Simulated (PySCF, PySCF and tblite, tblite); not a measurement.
**C₅H₈O₂: a path driven as ring inversion, and NMR exchange**

Aim: the barrier and rate of ring inversion in C₅H₈O₂ (`O=C1CCCOC1`), and what it does to NMR lines.

Programs: PySCF 2.14.0 with density-fitted response routines of our own, and tblite 0.8.0. All values are computed, except where a source is named. Atoms count from 0 throughout.

### 1 The starting structure

15 atoms, charge 0, multiplicity 1; geometry from: force field or distance geometry start.

Bonds of the start (Å): C1–C2 1.50, C1–C6 1.52, C2–C3 1.53, C2–H7 1.09, C2–H8 1.10, C3–C4 1.51, C3–H10 1.11, C3–H9 1.09, C4–H11 1.10, C4–H12 1.09, C4–O5 1.42, C6–H13 1.09, C6–H14 1.10, O0–C1 1.25, O5–C6 1.43.

### 2 GFN2-xTB relaxation, start minimum

What the job is given:

```
{"job": {"xc": "GFN2-xTB", "basis": "xTB", "kind": "relax"}, "charge": 0, "multiplicity": 1}
O      2.433600     0.022900     1.060800
C      1.317600     0.123400     0.513100
C      0.760000    -1.012100    -0.300300
C     -0.762900    -1.055400    -0.155300
C     -1.382100     0.312100    -0.341900
O     -0.879000     1.220500     0.625100
C      0.529700     1.421000     0.507600
H      1.201700    -1.951000     0.022100
H      1.029500    -0.835200    -1.348300
H     -1.191700    -1.781000    -0.852300
H     -1.001100    -1.414900     0.864200
H     -2.469800     0.253900    -0.216100
H     -1.190200     0.705000    -1.345000
H      0.754300     1.959200    -0.416900
H      0.845900     2.039700     1.361100
```

Run with:

```sh
OMP_NUM_THREADS=1 python ens_run.py task.json out
```

The driver reads the study from task.json and runs its stages one after another.

Standard output:

```text
step      E/eV     max force
  0    -623.18281    3.115
  1    -623.20127    3.875
  2    -623.27777    0.453
  3    -623.28289    0.263
  4    -623.29088    0.314
  5    -623.29378    0.268
  6    -623.29642    0.145
  7    -623.29769    0.120
  8    -623.29844    0.094
  9    -623.29877    0.056
 10    -623.29908    0.052
 11    -623.29942    0.077
 12    -623.29976    0.073
 13    -623.30001    0.047
 14    -623.30019    0.042
 15    -623.30035    0.047
 16    -623.30045    0.034
 17    -623.30050    0.017
 18    -623.30053    0.017
 19    -623.30056    0.024
 20    -623.30059    0.020
 21    -623.30060    0.008
 22    -623.30061    0.007
 23    -623.30062    0.014
 24    -623.30064    0.018
 25    -623.30066    0.017
 26    -623.30068    0.012
 27    -623.30071    0.016
 28    -623.30074    0.023
 29    -623.30077    0.021
 30    -623.30079    0.013
 31    -623.30082    0.012
 32    -623.30084    0.018
 33    -623.30086    0.016
 34    -623.30087    0.009
 35    -623.30087    0.006
 36    -623.30088    0.009
 37    -623.30088    0.011
 38    -623.30089    0.007
 39    -623.30089    0.003
 40    -623.30089    0.004
 41    -623.30089    0.004
 42    -623.30089    0.005
 43    -623.30089    0.003
 44    -623.30090    0.003
 45    -623.30090    0.004
 46    -623.30090    0.004
 47    -623.30090    0.003
```

Relaxing gained 0.118 eV and moved the atoms by 0.04 Å on average (rms).

### 3 Relaxed scan, ring torsion 0 driven

What the job is given:

```
{"job": {"xc": "GFN2-xTB", "basis": "xTB", "coordinate": [["t", [6, 1, 2, 3], 1.0]], "kind": "drive"}, "charge": 0, "multiplicity": 1}
O      2.424149     0.060241     1.034303
C      1.343629     0.123936     0.507747
C      0.744784    -1.009199    -0.293467
C     -0.773575    -1.078137    -0.133098
C     -1.369894     0.310320    -0.346936
O     -0.874305     1.221635     0.606793
C      0.517151     1.402668     0.521657
H      1.224702    -1.946781    -0.008425
H      0.994604    -0.811456    -1.341269
H     -1.198904    -1.785127    -0.846258
H     -1.019761    -1.413224     0.875963
H     -2.452109     0.299494    -0.203681
H     -1.147692     0.666637    -1.365309
H      0.778816     1.946822    -0.405240
H      0.803992     2.020161     1.375306
```

Standard output:

```text
point  coordinate     E/eV
  0    -23.400     -623.28454
  1     -8.000     -623.25075
  2      7.500     -623.22092
  3     23.100     -623.20476
  4     38.900     -623.23647
```

The highest point is number 3, 1.8 kcal/mol above the first.

### 4 Relaxed scan, ring torsion 4 driven

What the job is given:

```
{"job": {"xc": "GFN2-xTB", "basis": "xTB", "coordinate": [["t", [4, 5, 6, 1], 1.0]], "kind": "drive"}, "charge": 0, "multiplicity": 1}
O      2.617071     0.211588    -0.171498
C      1.448131     0.150425     0.106674
C      0.641624    -1.120610     0.185290
C     -0.653845    -0.919506    -0.606556
C     -1.436874     0.278563    -0.033817
O     -0.677204     1.038565     0.882474
C      0.593816     1.374669     0.391055
H      0.400426    -1.294998     1.237093
H      1.219542    -1.962782    -0.193961
H     -0.401751    -0.740672    -1.653373
H     -1.260533    -1.823629    -0.559683
H     -2.305202    -0.053272     0.538669
H     -1.786457     0.927030    -0.851684
H      0.523475     1.972379    -0.532971
H      1.073578     1.991538     1.154792
```

Standard output:

```text
point  coordinate     E/eV
  0    -48.400     -623.22689
  1    -34.500     -623.15037
  2    -19.700     -623.19037
  3     -5.500     -623.19812
  4      8.700     -623.21072
  5     22.900     -623.23419
  6     37.000     -623.28000
  7     50.700     -623.29918
```

The highest point is number 1, 1.8 kcal/mol above the first.

### 5 Nudged elastic band, leg 1

What the job is given:

```
{"job": {"xc": "GFN2-xTB", "basis": "xTB", "kind": "neb"}, "charge": 0, "multiplicity": 1}
O      2.424149     0.060241     1.034303
C      1.343629     0.123936     0.507747
C      0.744784    -1.009199    -0.293467
C     -0.773575    -1.078137    -0.133098
C     -1.369894     0.310320    -0.346936
O     -0.874305     1.221635     0.606793
C      0.517151     1.402668     0.521657
H      1.224702    -1.946781    -0.008425
H      0.994604    -0.811456    -1.341269
H     -1.198904    -1.785127    -0.846258
H     -1.019761    -1.413224     0.875963
H     -2.452109     0.299494    -0.203681
H     -1.147692     0.666637    -1.365309
H      0.778816     1.946822    -0.405240
H      0.803992     2.020161     1.375306
```

Standard output:

```text
image   E - E0 / eV
  0       0.0000
  1       0.0348
  2       0.0841
  3       0.1006
  4       0.0773
  5       0.0574
  6       0.0369
```

The highest point is number 3, 2.3 kcal/mol above the first.

### 6 Saddle search, leg 1

What the job is given:

```
{"job": {"xc": "GFN2-xTB", "basis": "xTB", "kind": "saddle"}, "charge": 0, "multiplicity": 1}
O      2.456779     0.510729    -0.384362
C      1.341182     0.283995     0.012991
C      0.719442    -1.090843    -0.047373
C     -0.802964    -1.090178    -0.272295
C     -1.322706     0.343215    -0.358882
O     -0.873300     1.090824     0.749461
C      0.501792     1.370920     0.657425
H      0.952059    -1.545970     0.919741
H      1.243184    -1.670388    -0.808842
H     -1.055970    -1.621785    -1.189439
H     -1.300991    -1.591617     0.558271
H     -2.413048     0.369142    -0.323199
H     -0.982849     0.813428    -1.293901
H      0.670511     2.306876     0.101005
H      0.866880     1.521654     1.679395
```

Standard output:

```text
step      E/eV     max force
  0    -623.20025   0.0168
  1    -623.20187   0.1503
  2    -623.20114   0.0453
  3    -623.20074   0.0119
  4    -623.20117   0.0173
  5    -623.20157   0.0224
  6    -623.20196   0.0180
  7    -623.20251   0.0332
  8    -623.20317   0.0380
  9    -623.20361   0.0200
 10    -623.20373   0.0260
 11    -623.20374   0.0000
lowest wavenumbers (cm-1): -92.0 83.4 312.2 393.7 443.0 474.3
```

Point group C1; 1 imaginary mode, 92i cm⁻¹, carried by C2, H7, H8, C3. Steps downhill from it reached both ends.

### 7 Nudged elastic band, leg 2

What the job is given:

```
{"job": {"xc": "GFN2-xTB", "basis": "xTB", "kind": "neb"}, "charge": 0, "multiplicity": 1}
O      2.617071     0.211588    -0.171498
C      1.448131     0.150425     0.106674
C      0.641624    -1.120610     0.185290
C     -0.653845    -0.919506    -0.606556
C     -1.436874     0.278563    -0.033817
O     -0.677204     1.038565     0.882474
C      0.593816     1.374669     0.391055
H      0.400426    -1.294998     1.237093
H      1.219542    -1.962782    -0.193961
H     -0.401751    -0.740672    -1.653373
H     -1.260533    -1.823629    -0.559683
H     -2.305202    -0.053272     0.538669
H     -1.786457     0.927030    -0.851684
H      0.523475     1.972379    -0.532971
H      1.073578     1.991538     1.154792
```

Standard output:

```text
image   E - E0 / eV
  0       0.0000
  1       0.0131
  2       0.0568
  3       0.0788
  4       0.0411
  5      -0.0109
  6      -0.0369
```

The highest point is number 3, 1.8 kcal/mol above the first.

### 8 Saddle search, leg 2

What the job is given:

```
{"job": {"xc": "GFN2-xTB", "basis": "xTB", "kind": "saddle"}, "charge": 0, "multiplicity": 1}
O      2.520030     0.082303     0.785254
C      1.372602     0.104341     0.416238
C      0.589837    -1.143476     0.088488
C     -0.677209    -0.807725    -0.686194
C     -1.457158     0.235432     0.102155
O     -0.754203     1.452804     0.270943
C      0.651885     1.417014     0.182952
H      0.335243    -1.624004     1.038291
H      1.237730    -1.833774    -0.455405
H     -0.424094    -0.412962    -1.672078
H     -1.292674    -1.697463    -0.821288
H     -1.708689    -0.173755     1.093028
H     -2.389387     0.500289    -0.406321
H      0.966112     1.739073    -0.826788
H      1.029976     2.161904     0.890725
```

Standard output:

```text
step      E/eV     max force
  0    -623.18523   0.0163
  1    -623.18895   0.1532
  2    -623.18704   0.0506
  3    -623.18598   0.0175
  4    -623.18676   0.0177
  5    -623.18744   0.0163
  6    -623.18827   0.0135
  7    -623.18922   0.0290
  8    -623.18967   0.0265
  9    -623.18969   0.0461
 10    -623.18979   0.0105
 11    -623.18976   0.0046
 12    -623.18976   0.0000
lowest wavenumbers (cm-1): -72.0 102.9 285.4 392.7 429.6 473.7
```

Point group C1; 1 imaginary mode, 72i cm⁻¹, carried by O5, C4, C2, H11. Steps downhill from it reached both ends.

### 9 Shieldings, start: BHandHLYP/pcSseg-1

What the job is given:

```
{"job": {"kind": "nmr", "xc": "BHandHLYP", "basis": "pcSseg-1", "pop": false}, "charge": 0, "multiplicity": 1}
O      2.424149     0.060241     1.034303
C      1.343629     0.123936     0.507747
C      0.744784    -1.009199    -0.293467
C     -0.773575    -1.078137    -0.133098
C     -1.369894     0.310320    -0.346936
O     -0.874305     1.221635     0.606793
C      0.517151     1.402668     0.521657
H      1.224702    -1.946781    -0.008425
H      0.994604    -0.811456    -1.341269
H     -1.198904    -1.785127    -0.846258
H     -1.019761    -1.413224     0.875963
H     -2.452109     0.299494    -0.203681
H     -1.147692     0.666637    -1.365309
H      0.778816     1.946822    -0.405240
H      0.803992     2.020161     1.375306
```

Standard output:

```text
coarse grid: 12568 points
cycle   1  E = -345.3225783867  dE =  1.321e+00  |g| = 9.061e-01  |ddm| = 3.376e+00
cycle   2  E = -345.1601834554  dE =  1.624e-01  |g| = 1.347e+00  |ddm| = 1.760e+00
cycle   3  E = -345.4842798570  dE = -3.241e-01  |g| = 1.082e-01  |ddm| = 1.181e+00
cycle   4  E = -345.4859121913  dE = -1.632e-03  |g| = 7.418e-02  |ddm| = 1.293e-01
cycle   5  E = -345.4868893669  dE = -9.772e-04  |g| = 9.974e-03  |ddm| = 6.270e-02
cycle   6  E = -345.4869122260  dE = -2.286e-05  |g| = 4.233e-03  |ddm| = 1.182e-02
cycle   7  E = -345.4869164643  dE = -4.238e-06  |g| = 1.145e-03  |ddm| = 5.462e-03
final grid: 121432 points
cycle   8  E = -345.5386069614  dE = -1.845e-05  |g| = 4.122e-03  |ddm| = 1.298e-02
cycle   9  E = -345.5386055078  dE =  1.454e-06  |g| = 5.156e-03  |ddm| = 6.087e-03
cycle  10  E = -345.5386106471  dE = -5.139e-06  |g| = 6.615e-04  |ddm| = 3.763e-03
cycle  11  E = -345.5386107269  dE = -7.981e-08  |g| = 1.935e-04  |ddm| = 5.219e-04
cycle  12  E = -345.5386107338  dE = -6.870e-09  |g| = 5.783e-05  |ddm| = 2.222e-04
cycle  13  E = -345.5386107344  dE = -6.526e-10  |g| = 1.918e-05  |ddm| = 5.995e-05
converged SCF energy = -345.5386107344

GIAO shielding tensors (ppm)
atom      isotropic    diamagn.    paramagn.     s11        s22        s33       span
  0 O     -342.737     398.004    -740.742   -941.632   -432.433    345.853   1287.485
  1 C      -26.057     250.486    -276.544   -116.843    -72.785    111.456    228.299
  2 C      145.554     249.701    -104.147    136.923    137.324    162.415     25.492
  3 C      156.825     247.660     -90.834    145.860    153.780    170.836     24.976
  4 C      118.649     244.017    -125.368     96.642    107.438    151.867     55.225
  5 O      300.099     396.439     -96.340    266.527    289.240    344.531     78.004
  6 C      109.293     244.577    -135.284     92.844     99.473    135.562     42.717
  7 H       29.347      30.041      -0.694     25.190     28.216     34.634      9.444
  8 H       29.709      30.511      -0.802     26.927     28.162     34.039      7.111
  9 H       30.186      29.974       0.212     25.800     28.158     36.600     10.800
 10 H       29.859      30.594      -0.734     26.070     28.341     35.168      9.098
 11 H       27.770      28.753      -0.983     23.502     27.004     32.803      9.301
 12 H       28.394      30.164      -1.770     23.968     28.253     32.963      8.995
 13 H       28.039      28.883      -0.844     24.874     26.865     32.378      7.504
 14 H       27.595      28.300      -0.705     23.424     26.734     32.628      9.204
```

It took 15 s on 1 thread of INTEL XEON PLATINUM 8581C at 2.30GHz, shared host; peak memory 0.74 GiB.

This run: HOMO -8.46 eV, LUMO 0.51 eV; dipole 3.22 D.

### 10 Shieldings, saddle of leg 2: BHandHLYP/pcSseg-1

What the job is given:

```
{"job": {"kind": "nmr", "xc": "BHandHLYP", "basis": "pcSseg-1", "pop": false}, "charge": 0, "multiplicity": 1}
O      2.488657     0.078820     0.907092
C      1.370191     0.103623     0.460660
C      0.598833    -1.138563     0.082940
C     -0.667922    -0.785235    -0.685694
C     -1.455988     0.237274     0.122343
O     -0.739046     1.435890     0.370875
C      0.652401     1.406293     0.160868
H      0.346930    -1.664097     1.008853
H      1.255497    -1.797658    -0.489021
H     -0.414520    -0.370031    -1.663152
H     -1.282449    -1.672007    -0.842889
H     -1.736206    -0.205776     1.089918
H     -2.373762     0.529018    -0.399375
H      0.887424     1.632209    -0.896013
H      1.069959     2.210240     0.772594
```

Standard output:

```text
coarse grid: 12568 points
cycle   1  E = -345.3137390283  dE =  1.324e+00  |g| = 9.122e-01  |ddm| = 3.395e+00
cycle   2  E = -345.1488106309  dE =  1.649e-01  |g| = 1.356e+00  |ddm| = 1.764e+00
cycle   3  E = -345.4771402168  dE = -3.283e-01  |g| = 1.132e-01  |ddm| = 1.196e+00
cycle   4  E = -345.4789727503  dE = -1.833e-03  |g| = 7.469e-02  |ddm| = 1.279e-01
cycle   5  E = -345.4799573476  dE = -9.846e-04  |g| = 9.950e-03  |ddm| = 6.231e-02
cycle   6  E = -345.4799808874  dE = -2.354e-05  |g| = 4.261e-03  |ddm| = 1.231e-02
cycle   7  E = -345.4799852423  dE = -4.355e-06  |g| = 1.144e-03  |ddm| = 5.521e-03
final grid: 121432 points
cycle   8  E = -345.5318279691  dE = -1.804e-05  |g| = 4.224e-03  |ddm| = 1.495e-02
cycle   9  E = -345.5318262108  dE =  1.758e-06  |g| = 5.400e-03  |ddm| = 6.310e-03
cycle  10  E = -345.5318318009  dE = -5.590e-06  |g| = 6.572e-04  |ddm| = 3.919e-03
cycle  11  E = -345.5318318793  dE = -7.840e-08  |g| = 1.863e-04  |ddm| = 5.180e-04
cycle  12  E = -345.5318318856  dE = -6.267e-09  |g| = 5.917e-05  |ddm| = 2.004e-04
cycle  13  E = -345.5318318863  dE = -6.722e-10  |g| = 1.706e-05  |ddm| = 5.739e-05
converged SCF energy = -345.5318318863

GIAO shielding tensors (ppm)
atom      isotropic    diamagn.    paramagn.     s11        s22        s33       span
  0 O     -341.217     398.185    -739.402   -939.233   -439.346    354.928   1294.160
  1 C      -29.758     251.044    -280.802   -117.384    -71.934    100.043    217.427
  2 C      147.014     250.643    -103.629    137.868    144.624    158.551     20.683
  3 C      162.307     249.713     -87.406    155.199    163.529    168.192     12.993
  4 C      120.453     241.911    -121.458    100.552    107.237    153.572     53.021
  5 O      333.634     395.699     -62.065    280.549    312.888    407.466    126.917
  6 C      114.285     243.438    -129.153     99.677    105.817    137.361     37.684
  7 H       29.722      30.379      -0.656     26.011     28.409     34.747      8.736
  8 H       29.288      29.900      -0.612     24.842     28.304     34.719      9.877
  9 H       29.756      31.326      -1.570     26.451     27.627     35.188      8.737
 10 H       30.248      29.939       0.309     25.715     28.065     36.964     11.248
 11 H       28.112      29.750      -1.637     23.385     27.404     33.549     10.164
 12 H       27.589      28.551      -0.962     23.163     27.047     32.557      9.393
 13 H       27.758      29.039      -1.280     24.352     26.561     32.363      8.012
 14 H       27.705      28.026      -0.321     23.295     26.967     32.853      9.558
```

Run time: 20 s. Hardware: 1 thread of INTEL XEON PLATINUM 8581C at 2.30GHz, shared host; peak memory 0.75 GiB.

This run: HOMO -8.56 eV, LUMO 0.52 eV; dipole 3.25 D.

The fields below are evaluated on a grid from the run's orbitals.

Frontier orbitals at BHandHLYP/pcSseg-1, with the share of their density that lies nearest to each atom:

```
orbital  energy (eV)                                   lies on
   HOMO        -8.56   O0 38 %; O5 22 %; C1, C6 about 9 % each
   LUMO         0.52  C1 42 %; O0 26 %; H7, H13 about 7 % each
```

ELF in a plane through or near 8 of the atoms.

Values, 10 rows by 14 columns:
```
0.00 0.00 0.00 0.00 0.00 0.00 0.00 0.00 0.00 0.00 0.00 0.00 0.00 0.00
0.00 0.00 0.00 0.00 0.00 0.00 0.01 0.01 0.00 0.00 0.00 0.00 0.00 0.00
0.00 0.00 0.00 0.11 0.08 0.02 0.79 0.71 0.09 0.00 0.00 0.00 0.00 0.00
0.00 0.00 0.29 0.82 0.79 0.08 0.59 0.50 0.27 0.19 0.86 0.22 0.00 0.00
0.00 0.03 0.63 0.89 0.81 0.54 0.94 0.63 0.72 0.83 0.98 0.69 0.00 0.00
0.00 0.00 0.05 0.06 0.22 0.95 0.43 0.10 0.90 0.66 0.04 0.01 0.00 0.00
0.00 0.00 0.06 0.98 1.00 0.48 0.86 0.67 0.45 0.98 0.99 0.56 0.00 0.00
0.00 0.00 0.01 0.80 0.93 0.06 0.69 0.88 0.12 0.71 0.99 0.23 0.00 0.00
0.00 0.00 0.00 0.00 0.00 0.00 0.06 0.14 0.00 0.00 0.00 0.00 0.00 0.00
0.00 0.00 0.00 0.00 0.00 0.00 0.00 0.00 0.00 0.00 0.00 0.00 0.00 0.00
```
The map spans 10.0 Å across and 9.6 Å up, centred on the molecule. Atoms in the plane (x, y in Å): O0 (-2.4, 1.1), C1 (-1.3, 0.5), C2 (0.0, 1.3), C4 (1.1, -0.9), O5 (-0.1, -1.6), C6 (-1.2, -0.9), H12 (1.9, -1.6), H14 (-2.1, -1.5).

On the surface of density 0.002 e/bohr³ the electrostatic potential runs from -1.73 V near O0 to 1.17 V near H13.

[end of part 1 of 2]

Hardware used for the timed runs behind this: one thread of Intel Xeon Platinum 8581C. The machines were shared with other jobs.
